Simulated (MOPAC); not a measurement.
# PM7 on Ga2AsN: a test of settings, part 2 of 2

Aim: start from a run with usual settings and see what each changed setting does to the results.

MOPAC 23.2.5. Earlier steps stand in the parts before.

### Step 7. Change: SCFCRT = 1e-2

File run.mop:

```
PM7 1SCF SCFCRT=1.D-2 GRADIENTS AUX(PRECISION=6) THREADS=1
crystal as a cluster of 3x3x1 conventional cells

N 1.796427 1 1.037168 1 -11.951141 1
As 1.796427 1 1.037168 1 -2.956617 1
Ga 1.796427 1 1.037168 1 -0.517576 1
Ga 1.796427 1 1.037168 1 -10.003613 1
N 0.000000 1 4.148671 1 -11.951141 1
As 0.000000 1 4.148671 1 -2.956617 1
Ga -0.000000 1 4.148671 1 -0.517576 1
Ga 0.000000 1 4.148671 1 -10.003613 1
N 0.000000 1 2.074336 1 -5.967860 1
As 0.000000 1 2.074336 1 -14.923180 1
Ga 0.000000 1 2.074336 1 -12.484139 1
Ga 0.000000 1 2.074336 1 -4.020331 1
N 0.000000 1 -0.000000 1 -17.934423 1
As 0.000000 1 -0.000000 1 -8.939898 1
Ga 0.000000 1 -0.000000 1 -6.500857 1
Ga 0.000000 1 -0.000000 1 -15.986895 1
N -1.796427 1 7.260175 1 -11.951141 1
As -1.796427 1 7.260175 1 -2.956617 1
Ga -1.796427 1 7.260175 1 -0.517576 1
Ga -1.796427 1 7.260175 1 -10.003613 1
N -1.796427 1 5.185839 1 -5.967860 1
As -1.796427 1 5.185839 1 -14.923180 1
Ga -1.796427 1 5.185839 1 -12.484139 1
Ga -1.796427 1 5.185839 1 -4.020331 1
N -1.796427 1 3.111503 1 -17.934423 1
As -1.796427 1 3.111503 1 -8.939898 1
Ga -1.796427 1 3.111503 1 -6.500857 1
Ga -1.796427 1 3.111503 1 -15.986895 1
N -3.592855 1 8.297343 1 -5.967860 1
As -3.592855 1 8.297343 1 -14.923180 1
Ga -3.592855 1 8.297343 1 -12.484139 1
Ga -3.592855 1 8.297343 1 -4.020331 1
N -3.592855 1 6.223007 1 -17.934423 1
As -3.592855 1 6.223007 1 -8.939898 1
Ga 7.185709 1 6.223007 1 -6.500857 1
Ga -3.592855 1 6.223007 1 -15.986895 1
N 5.389282 1 1.037168 1 -11.951141 1
As 5.389282 1 1.037168 1 -2.956617 1
Ga 5.389282 1 1.037168 1 -0.517576 1
Ga 5.389282 1 1.037168 1 -10.003613 1
N 3.592855 1 4.148671 1 -11.951141 1
As 3.592855 1 4.148671 1 -2.956617 1
Ga 3.592855 1 4.148671 1 -0.517576 1
Ga 3.592855 1 4.148671 1 -10.003613 1
N 3.592855 1 2.074336 1 -5.967860 1
As 3.592855 1 2.074336 1 -14.923180 1
Ga 3.592855 1 2.074336 1 -12.484139 1
Ga 3.592855 1 2.074336 1 -4.020331 1
N 3.592855 1 -0.000000 1 -17.934423 1
As 3.592855 1 -0.000000 1 -8.939898 1
Ga 3.592855 1 -0.000000 1 -6.500857 1
Ga 3.592855 1 -0.000000 1 -15.986895 1
N 1.796427 1 7.260175 1 -11.951141 1
As 1.796427 1 7.260175 1 -2.956617 1
Ga 1.796427 1 7.260175 1 -0.517576 1
Ga 1.796427 1 7.260175 1 -10.003613 1
N 1.796427 1 5.185839 1 -5.967860 1
As 1.796427 1 5.185839 1 -14.923180 1
Ga 1.796427 1 5.185839 1 -12.484139 1
Ga 1.796427 1 5.185839 1 -4.020331 1
N 1.796427 1 3.111503 1 -17.934423 1
As 1.796427 1 3.111503 1 -8.939898 1
Ga 1.796427 1 3.111503 1 -6.500857 1
Ga 1.796427 1 3.111503 1 -15.986895 1
N 0.000000 1 8.297343 1 -5.967860 1
As -0.000000 1 8.297343 1 -14.923180 1
Ga 0.000000 1 8.297343 1 -12.484139 1
Ga 0.000000 1 8.297343 1 -4.020331 1
N 0.000000 1 6.223007 1 -17.934423 1
As 0.000000 1 6.223007 1 -8.939898 1
Ga 0.000000 1 6.223007 1 -6.500857 1
Ga 0.000000 1 6.223007 1 -15.986895 1
N 8.982137 1 1.037168 1 -11.951141 1
As 8.982137 1 1.037168 1 -2.956617 1
Ga 8.982137 1 1.037168 1 -0.517576 1
Ga 8.982137 1 1.037168 1 -10.003613 1
N 7.185709 1 4.148671 1 -11.951141 1
As 7.185709 1 4.148671 1 -2.956617 1
Ga 7.185709 1 4.148671 1 -0.517576 1
Ga 7.185709 1 4.148671 1 -10.003613 1
N 7.185709 1 2.074336 1 -5.967860 1
As 7.185709 1 2.074336 1 -14.923180 1
Ga 7.185709 1 2.074336 1 -12.484139 1
Ga 7.185709 1 2.074336 1 -4.020331 1
N 7.185709 1 -0.000000 1 -17.934423 1
As 7.185709 1 -0.000000 1 -8.939898 1
Ga 7.185709 1 -0.000000 1 -6.500857 1
Ga 7.185709 1 -0.000000 1 -15.986895 1
N 5.389282 1 7.260175 1 -11.951141 1
As 5.389282 1 7.260175 1 -2.956617 1
Ga 5.389282 1 7.260175 1 -0.517576 1
Ga 5.389282 1 7.260175 1 -10.003613 1
N 5.389282 1 5.185839 1 -5.967860 1
As 5.389282 1 5.185839 1 -14.923180 1
Ga 5.389282 1 5.185839 1 -12.484139 1
Ga 5.389282 1 5.185839 1 -4.020331 1
N 5.389282 1 3.111503 1 -17.934423 1
As 5.389282 1 3.111503 1 -8.939898 1
Ga 5.389282 1 3.111503 1 -6.500857 1
Ga 5.389282 1 3.111503 1 -15.986895 1
N 3.592855 1 8.297343 1 -5.967860 1
As 3.592855 1 8.297343 1 -14.923180 1
Ga 3.592855 1 8.297343 1 -12.484139 1
Ga 3.592855 1 8.297343 1 -4.020331 1
N 3.592855 1 6.223007 1 -17.934423 1
As 3.592855 1 6.223007 1 -8.939898 1
Ga 3.592855 1 6.223007 1 -6.500857 1
Ga 3.592855 1 6.223007 1 -15.986895 1
Tv -5.389282 1 9.334510 1 -0.000000 1
Tv 10.778564 1 0.000000 1 0.000000 1
Tv 0.000000 1 -0.000000 1 -17.949845 1
```

Launch:

```
mopac run.mop
```

The log of the run (excerpt; [...] marks lines left out):

```text
[...]
           Empirical Formula: N27 As27 Ga54  =   108 atoms
[...]
     SCF FIELD WAS ACHIEVED
[...]
                                                       MOPAC v23.2.5 Linux
          FINAL HEAT OF FORMATION =       -124.58928 KCAL/MOL =    -521.28153 KJ/MOL
          H.o.F. per unit cell    =         -4.61442 KCAL, for 27 unit cells, unit cell = N1 As1 Ga2
          GRADIENT NORM           =        278.00023          =       26.75059 PER ATOM
          IONIZATION POTENTIAL    =          6.725014 EV
          HOMO LUMO ENERGIES (EV) =         -6.725 -4.092
          NO. OF FILLED LEVELS    =        216
          MOLECULAR WEIGHT        =       6166.7541         POINT GROUP:  C1
          VOLUME OF UNIT CELL     =       1805.981 CUBIC ANGSTROMS
          DENSITY                 =          5.670 GRAMS/CC
                              A   =         10.779 ANGSTROMS
                              B   =         10.779 ANGSTROMS
                              C   =         17.950 ANGSTROMS
[...]
              NET ATOMIC CHARGES AND DIPOLE CONTRIBUTIONS
  ATOM NO.   TYPE          CHARGE      No. of ELECS.   s-Pop       p-Pop       d-Pop
    1          N          -0.773512        5.7735     1.75463     4.01888
    2         As           0.093157        4.9068     1.42969     3.26803     0.20913
    3         Ga           0.660193        2.3398     1.04696     1.29284
    4         Ga           0.020239        2.9798     0.96922     2.01054
    5          N          -0.773325        5.7733     1.75464     4.01869
    6         As           0.093449        4.9066     1.42985     3.26767     0.20903
    7         Ga           0.660151        2.3398     1.04697     1.29288
    8         Ga           0.020076        2.9799     0.96921     2.01071
    9          N          -0.773344        5.7733     1.75464     4.01870
   10         As           0.093419        4.9066     1.42986     3.26770     0.20903
   11         Ga           0.660098        2.3399     1.04699     1.29292
   12         Ga           0.020559        2.9794     0.96923     2.01021
[...]
 * JOB ENDED NORMALLY *
[...]
```

Wall time 9.6 s (1 thread of Intel Xeon Platinum 8488C (Sapphire Rapids), shared host); peak memory 0.074 GiB.

Against the reference run the gap moves by 0.00 eV and the energy by +0.1 meV/atom.

### Step 8. Change: cluster = 1x1x1

File run.mop:

```
PM7 1SCF GRADIENTS AUX(PRECISION=6) THREADS=1
crystal as a cluster of 1x1x1 conventional cells

N 1.796427 1 1.037168 1 -11.951141 1
As 1.796427 1 1.037168 1 -2.956617 1
Ga 1.796427 1 1.037168 1 -0.517576 1
Ga 1.796427 1 1.037168 1 -10.003613 1
N 0.000000 1 2.074336 1 -5.967860 1
As 0.000000 1 2.074336 1 -14.923180 1
Ga -0.000000 1 2.074336 1 -12.484139 1
Ga -0.000000 1 2.074336 1 -4.020331 1
N 0.000000 1 -0.000000 1 -17.934423 1
As 0.000000 1 -0.000000 1 -8.939898 1
Ga 0.000000 1 -0.000000 1 -6.500857 1
Ga 0.000000 1 -0.000000 1 -15.986895 1
Tv -1.796427 1 3.111503 1 -0.000000 1
Tv 3.592855 1 0.000000 1 0.000000 1
Tv 0.000000 1 -0.000000 1 -17.949845 1
```

Launch:

```
mopac run.mop
```

The log of the run:

```text
[... start of the log left out ...]
    10        As          0.0000     -0.0000     -8.9399
    11        Ga          0.0000     -0.0000     -6.5009
    12        Ga          0.0000     -0.0000    -15.9869

 General Reference for PM7:
 "Optimization of Parameters for Semiempirical Methods VI: More Modifications to the
 NDDO Approximations and Re-optimization of Parameters", J. J. P. Stewart, J. Mol. Mod., 1:32, 19 (2013)

           Empirical Formula: N3 As3 Ga6  =    12 atoms

          Translation vector length 1:    3.593 Angstroms
          Translation vector length 2:    3.593 Angstroms
          Translation vector length 3:   17.950 Angstroms

          Distance between faces 2 and 3 is unreasonably small: 3.112 Angstroms, min: 4.000
          Distance between faces 1 and 3 is unreasonably small: 3.112 Angstroms, min: 4.000

          One or more translation vectors are unreasonably small
          To over-ride this safety check, add keyword 'GEO-OK'

 ******************************************************************************
 *                                                                            *
 *     Error and normal termination messages reported in this calculation     *
 *                                                                            *
 * One or more translation vectors are unreasonably small                     *
 * JOB ENDED NORMALLY                                                         *
 *                                                                            *
 ******************************************************************************

 TOTAL JOB TIME:             0.00 SECONDS

 == MOPAC DONE ==
```

Run time: 0.05 s. Hardware: 1 thread of Intel Xeon Platinum 8488C (Sapphire Rapids), shared host; peak memory 0.012 GiB.

The program refused the job.

### Step 9. What moved

This closing draws on all 2 parts.

| change | ends | gap (eV) | energy (meV/atom) | pressure (GPa) | time |
| --- | --- | --- | --- | --- | --- |
| none | converged | 2.63 | 0 | – | 12 s |
| CUTOFP = 40 | refused | – | – | – | 0.05 s |
| method = RM1 | refused | – | – | – | 0.06 s |
| method = MNDOD | refused | – | – | – | 0.05 s |
| CUTOFP = 10 | converged | +0.12 | -12.5 | – | 6 s |
| SCFCRT = 1e-2 | converged | 0.00 | +0.1 | – | 9.6 s |
| cluster = 1x1x1 | refused | – | – | – | 0.05 s |

The first row holds values, the others changes from it. Keys are the program's: temperature in eV (tblite) or K (CP2K), cutoffs in Ry, CUTOFP in Å. Among the numerical settings, CUTOFP = 10 moves the energy most (-12.5 meV/atom). 4 of the 6 changes gave no result. The changed runs test settings; they are no properties of the crystal.
